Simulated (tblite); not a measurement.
# C5H12NSi: the cost of one run

The runs use tblite 0.8.0 and PySCF 2.14.0, with density-fitted response routines of our own; the level of theory stands in each step. All values are computed, except where a source is named. Atoms are numbered from 0 throughout.

## Step 1: The molecule as given

19 atoms, charge 0, multiplicity 2; geometry from: force field or distance geometry start.

Bonds of the start (Å): C0–C1 1.52, C1–Si2 1.87, Si2–N3 1.77, Si2–C4 1.84, C4–C5 1.49, C5–C6 1.50, C6–C4 1.52, C0–H7 1.11, C0–H8 1.12, C0–H9 1.10, C1–H10 1.11, C1–H11 1.09, Si2–H12 1.48, N3–H13 1.04, C4–H14 1.11, C5–H15 1.11, C5–H16 1.12, C6–H17 1.11, C6–H18 1.10.

## Step 2: Optimising the geometry with GFN2-xTB

What the job is given:

```
{"job": {"kind": "relax", "xc": "GFN2-xTB", "basis": "xTB"}, "charge": 0, "multiplicity": 2}
C     -2.793700     0.535100    -0.202600
C     -1.394800     1.114100    -0.274800
Si    -0.247000    -0.328900    -0.578600
N     -0.398000    -1.472400     0.757700
C      1.522000     0.141500    -0.751600
C      2.390300     0.376100     0.434800
C      2.466400    -0.944300    -0.265400
H     -3.561000     1.332200    -0.088800
H     -2.844000    -0.135000     0.689900
H     -3.059000    -0.033800    -1.109600
H     -1.198400     1.605800     0.698400
H     -1.393000     1.808200    -1.119300
H     -0.658000    -1.028300    -1.812600
H     -1.020500    -2.248400     0.438500
H      1.793400     0.742300    -1.640600
H      1.858500     0.507000     1.399900
H      3.278700     1.028600     0.261100
H      1.977900    -1.834900     0.190300
H      3.270300    -1.155500    -0.988700
```

Started as:

```sh
$ OMP_NUM_THREADS=1 python probes_run.py task.json out
```

One launch serves the whole session: the jobs run in the order shown.

Q: Estimate the wall time of this first job on 1 thread of AMD EPYC, shared host.

About 1.6 s.
